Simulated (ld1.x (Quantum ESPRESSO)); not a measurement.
**Pseudopotential generation for Mo: ultrasoft, PBE**

Aim: build the potential from the settings below, then test how well it stands in for the atom: other configurations, scattering, ghost states and the plane-wave cutoff that it needs.

The numbers are computed with ld1.x (Quantum ESPRESSO) 7.5 (PBE, scalar-relativistic, spin-unpolarised reference atom).

### 1 The atom and the settings

Typed settings, in words:

* element: molybdenum (Mo, Z = 42)
* type: ultrasoft
* frozen core: [Ar] 3d10
* valence charge: 14
* reference configuration: 4s2 4p6 4d5 5s1 5p0
* partial waves: 4s (bound): rcut 1.65, rcutus 1.75 bohr; 5s (bound): rcut 1.65, rcutus 1.75 bohr; 4p (bound): rcut 1.65, rcutus 1.90 bohr; 5p (bound, empty): rcut 1.65, rcutus 1.90 bohr; 4d (bound): rcut 1.70, rcutus 2.05 bohr; 4d channel at 1.25 Ry: rcut 1.70, rcutus 2.05 bohr; 4f channel at -0.1 Ry: rcut 1.60, rcutus 1.80 bohr; 4f channel at 2.25 Ry: rcut 1.60, rcutus 1.80 bohr
* local potential: all-electron potential smoothed inside 1.40 bohr (lloc = -1)
* core correction: a·sin(br)/r model core inside 1.45 bohr
* augmentation charge: built from norm-conserving waves at rcut, not smoothed further

The outer shells as boxes (Hund's rule for the drawing; the calculation is spin-unpolarised):

```
[Ar] core
3d [↑↓][↑↓][↑↓][↑↓][↑↓]
4s [↑↓]
4p [↑↓][↑↓][↑↓]
4d [↑ ][↑ ][↑ ][↑ ][↑ ]
5s [↑ ]
5p [  ][  ][  ]
```

An earlier all-electron run gives the scale for the radii.

All-electron outer shells of the reference configuration (PBE, scalar-relativistic, ld1.x):

```
shell  level (eV)  outermost node (bohr)  outermost maximum (bohr)
   3p     -379.25                   0.17                      0.38
   3d     -220.98                      –                      0.32
   4s      -64.35                   0.51                      0.99
   4p      -38.49                   0.52                      1.08
   5s       -4.09                   1.34                      2.93
   4d       -3.75                   0.53                      1.38
   5p       -1.04                   1.54                      4.11
```

### 2 The generation run

Input file Mo.in:

```
 &input
   title='Mo', zed=42., rel=1, dft='PBE', iswitch=3,
   config='[Kr] 4d5 4f-2 5s1 5p0',
   nld=4, rlderiv=2.25, eminld=-7.0, emaxld=5.0, deld=0.02
 /
 &inputp
   pseudotype=3, tm=.true., lloc=-1, rcloc=1.40,
   nlcc=.true., rcore=1.45,
   file_pseudopw='Mo.UPF', file_wfcaegen='ae.wfc', file_wfcncgen='nc.wfc', file_beta='beta', file_chi='chi', file_wfcusgen='us.wfc'
 /
8
4S  1  0   2.00   0.00  1.65  1.75  0.0
5S  2  0   1.00   0.00  1.65  1.75  0.0
4P  2  1   6.00   0.00  1.65  1.90  0.0
5P  3  1   0.00   0.00  1.65  1.90  0.0
4D  3  2   5.00   0.00  1.70  2.05  0.0
4D  3  2   0.00   1.25  1.70  2.05  0.0
4F  4  3  -2.00  -0.10  1.60  1.80  0.0
4F  4  3  -2.00   2.25  1.60  1.80  0.0
 &test
   configts(1)='4s2 4p6 4d5 5s1 5p0'
 /
```

The run is started by

```
ld1.x < Mo.in > Mo.out
```

Output in Mo.out (without the banner and most projector matrices):

```text
     Program LD1 v.7.5
     --------------------------- All-electron run ----------------------------

     Mo
     scalar relativistic calculation

     atomic number is 42.00
     dft =PBE   lsd =0 sic =0 latt =0  beta=0.20 tr2=1.0E-14
     Exchange-correlation= PBE
                           (   1   4   3   4   0   0   0)
     mesh =1229 r(mesh) = 100.71859 a.u. xmin = -7.00 dx = 0.01250
     1 Ry =  13.60569312 eV, c = 137.03599908

     n l     nl                  e(Ry)          e(Ha)          e(eV)
     1 0     1S 1( 2.00)     -1456.9408      -728.4704    -19822.6900
     2 0     2S 1( 2.00)      -205.7692      -102.8846     -2799.6323
     2 1     2P 1( 6.00)      -183.9502       -91.9751     -2502.7696
     3 0     3S 1( 2.00)       -35.0245       -17.5123      -476.5332
     3 1     3P 1( 6.00)       -27.8740       -13.9370      -379.2445
     4 0     4S 1( 2.00)        -4.7294        -2.3647       -64.3466
     4 1     4P 1( 6.00)        -2.8286        -1.4143       -38.4852
     3 2     3D 1(10.00)       -16.2417        -8.1208      -220.9794
     4 2     4D 1( 5.00)        -0.2758        -0.1379        -3.7528
     5 0     5S 1( 1.00)        -0.3003        -0.1502        -4.0863
     5 1     5P 1( 0.00)        -0.0767        -0.0383        -1.0434

     final scf error:  3.0E-18 reached in  30 iterations

     Etot =   -8097.243804 Ry,   -4048.621902 Ha, -110168.614337 eV

     Ekin =    8348.961097 Ry,    4174.480548 Ha,  113593.402581 eV
     Encl =  -19514.479581 Ry,   -9757.239791 Ha, -265508.020635 eV
     Eh   =    3315.195666 Ry,    1657.597833 Ha,   45105.534870 eV
     Exc  =    -246.920985 Ry,    -123.460493 Ha,   -3359.531153 eV

     normalization and overlap integrals

     s(1S/1S) =  1.000000  <r> =   0.0352  <r2> =    0.0017  r(max) =   0.0229
     s(2S/2S) =  1.000000  <r> =   0.1537  <r2> =    0.0279  r(max) =   0.1303
     s(2P/2P) =  1.000000  <r> =   0.1340  <r2> =    0.0219  r(max) =   0.1041
     s(3S/3S) =  1.000000  <r> =   0.4289  <r2> =    0.2107  r(max) =   0.3819
     s(3P/3P) =  1.000000  <r> =   0.4306  <r2> =    0.2158  r(max) =   0.3771
     s(4S/4S) =  1.000000  <r> =   1.1075  <r2> =    1.3914  r(max) =   0.9874
     s(4P/4P) =  1.000000  <r> =   1.2378  <r2> =    1.7597  r(max) =   1.0777
     s(3D/3D) =  1.000000  <r> =   0.4153  <r2> =    0.2074  r(max) =   0.3246
     s(4D/4D) =  1.000000  <r> =   1.9997  <r2> =    5.0758  r(max) =   1.3838
     s(5S/5S) =  1.000000  <r> =   3.5954  <r2> =   14.9208  r(max) =   2.9295
     s(5P/5P) =  1.000000  <r> =   5.3883  <r2> =   34.4647  r(max) =   4.1055

     ------------------------ End of All-electron run ------------------------

     --------------------- Generating US pseudopotential ---------------------

      Generating local potential from pseudized AE potential:
      Matching radius rcloc =   1.4000

      Local pseudo, rcloc= 1.401 Estimated cut-off energy=    12.76 Ry

      Computing core charge for nlcc:

       r > 1.45 : true rho core
       r < 1.45 : rho core = a sin(br)/r    a=   0.07  b=   1.99

      Integrated core pseudo-charge :   0.06

      Wfc   4S  rcut= 1.669  Using Troullier-Martins method
      Wfc-us  4S rcutus= 1.755  Estimated cut-off energy=    17.74 Ry

      Wfc   5S  rcut= 1.669  Using Troullier-Martins method
      Wfc-us  5S rcutus= 1.755  Estimated cut-off energy=    35.62 Ry

      Wfc   4P  rcut= 1.669  Using Troullier-Martins method
      Wfc-us  4P rcutus= 1.891  Estimated cut-off energy=    23.63 Ry

      Wfc   5P  rcut= 1.669  Using Troullier-Martins method
      Wfc-us  5P rcutus= 1.891  Estimated cut-off energy=    43.11 Ry

      Wfc   4D  rcut= 1.711  Using Troullier-Martins method
      Wfc-us  4D rcutus= 2.039  Estimated cut-off energy=    27.57 Ry

      Wfc   4D  rcut= 1.711  Using Troullier-Martins method
      Wfc-us  4D rcutus= 2.039  Estimated cut-off energy=    40.47 Ry

      Wfc   4F  rcut= 1.588  Using Troullier-Martins method
      Wfc-us  4F rcutus= 1.799  Estimated cut-off energy=    43.60 Ry

      Wfc   4F  rcut= 1.588  Using Troullier-Martins method
      Wfc-us  4F rcutus= 1.799  Estimated cut-off energy=    46.43 Ry

     ------------------- End of pseudopotential generation -------------------

     [... the all-electron block is printed once more ...]


     Computing logarithmic derivative in   2.23916

       Warning: n=3, l=1 expected 1 nodes, found 0
       Setting wfc to zero for this iteration
       (This warning will only be printed once per wavefunction)

       Zero norm: self consistency problem; state:  5 (l=  1, j=0.0)
     Computing logarithmic derivative in   2.23916
     Computing the partial wave expansion
     R is outside the sphere for l=    0 j= 0.00
     R is outside the sphere for l=    0 j= 0.00
     R is outside the sphere for l=    1 j= 0.00
     R is outside the sphere for l=    1 j= 0.00
     R is outside the sphere for l=    2 j= 0.00
     R is outside the sphere for l=    2 j= 0.00
     R is outside the sphere for l=    3 j= 0.00
     R is outside the sphere for l=    3 j= 0.00

     ---------------------- Testing the pseudopotential ----------------------

     Mo
     scalar relativistic calculation

     atomic number is 42.00   valence charge is 14.00
     dft =PBE   lsd =0 sic =0 latt =0  beta=0.20 tr2=1.0E-14
     mesh =1229 r(mesh) = 100.71859 xmin = -7.00 dx = 0.01250

     n l     nl             e AE (Ry)        e PS (Ry)    De AE-PS (Ry)
     1 0     4S   1( 2.00)       -4.72938       -4.79786        0.06847  !
     2 1     4P   1( 6.00)       -2.82861       -2.89724        0.06863  !
     3 2     4D   1( 5.00)       -0.27582       -0.32979        0.05397  !
     2 0     5S   1( 1.00)       -0.30034       -0.22111       -0.07922  !
     3 1     5P   1( 0.00)       -0.07669       -0.07669        0.00000

     eps = 8.5E-15  iter =151

     Etot =   -8097.243804 Ry,   -4048.621902 Ha, -110168.614337 eV
     Etotps =  -136.172795 Ry,     -68.086398 Ha,   -1852.725263 eV

     Ekin =      43.636360 Ry,      21.818180 Ha,     593.702926 eV
     Encl =    -294.047286 Ry,    -147.023643 Ha,   -4000.717138 eV
     Ehrt =     111.814042 Ry,      55.907021 Ha,    1521.307543 eV
     Ecxc =     -15.357150 Ry,      -7.678575 Ha,    -208.944670 eV
     (Ecc =      -0.021380 Ry,      -0.010690 Ha,      -0.290888 eV)
     Epseu=      17.781239 Ry,       8.890619 Ha,     241.926076 eV

     ---------------------- End of pseudopotential test ----------------------
```

Wall time 7.3 s (1 thread of Neoverse-V1, shared host). This counts the later configuration tests of the new file too.

All-electron and pseudo partial waves u(r) = r·R(r), from the program's wave files:

```
r (bohr)    5s AE    5s PS    4s AE   4s PS
   0.103  -0.1076  -0.1411   0.3840  0.2614
   0.205   0.0530  -0.2693  -0.1813  0.5082
   0.308   0.1641  -0.3770  -0.5908  0.7338
   0.410   0.1098  -0.4544  -0.4300  0.9245
   0.513  -0.0188  -0.4986   0.0000  1.0766
   0.615  -0.1422  -0.5079   0.4387  1.1829
   0.718  -0.2269  -0.4849   0.7795  1.2439
   0.820  -0.2636  -0.4350   0.9904  1.2600
   0.923  -0.2581  -0.3641   1.0893  1.2358
   1.025  -0.2202  -0.2808   1.1010  1.1781
   1.128  -0.1598  -0.1902   1.0533  1.0935
   1.230  -0.0870  -0.0997   0.9708  0.9925
   1.332  -0.0086  -0.0121   0.8709  0.8826
   1.435   0.0711   0.0712   0.7645  0.7702
   1.538   0.1479   0.1485   0.6607  0.6628
   1.640   0.2188   0.2190   0.5649  0.5653
   1.743   0.2840   0.2840   0.4776  0.4776
   1.845   0.3415   0.3415   0.4014  0.4014
   1.948   0.3924   0.3924   0.3347  0.3347
   2.050   0.4358   0.4358   0.2782  0.2782
   2.153   0.4730   0.4730   0.2298  0.2298
   2.255   0.5036   0.5036   0.1895  0.1895
   2.358   0.5287   0.5287   0.1556  0.1556
   2.460   0.5485   0.5485   0.1276  0.1276
   2.562   0.5635   0.5635   0.1045  0.1045
   2.665   0.5744   0.5744   0.0852  0.0852
```

(Continued in part 2 of 2.)
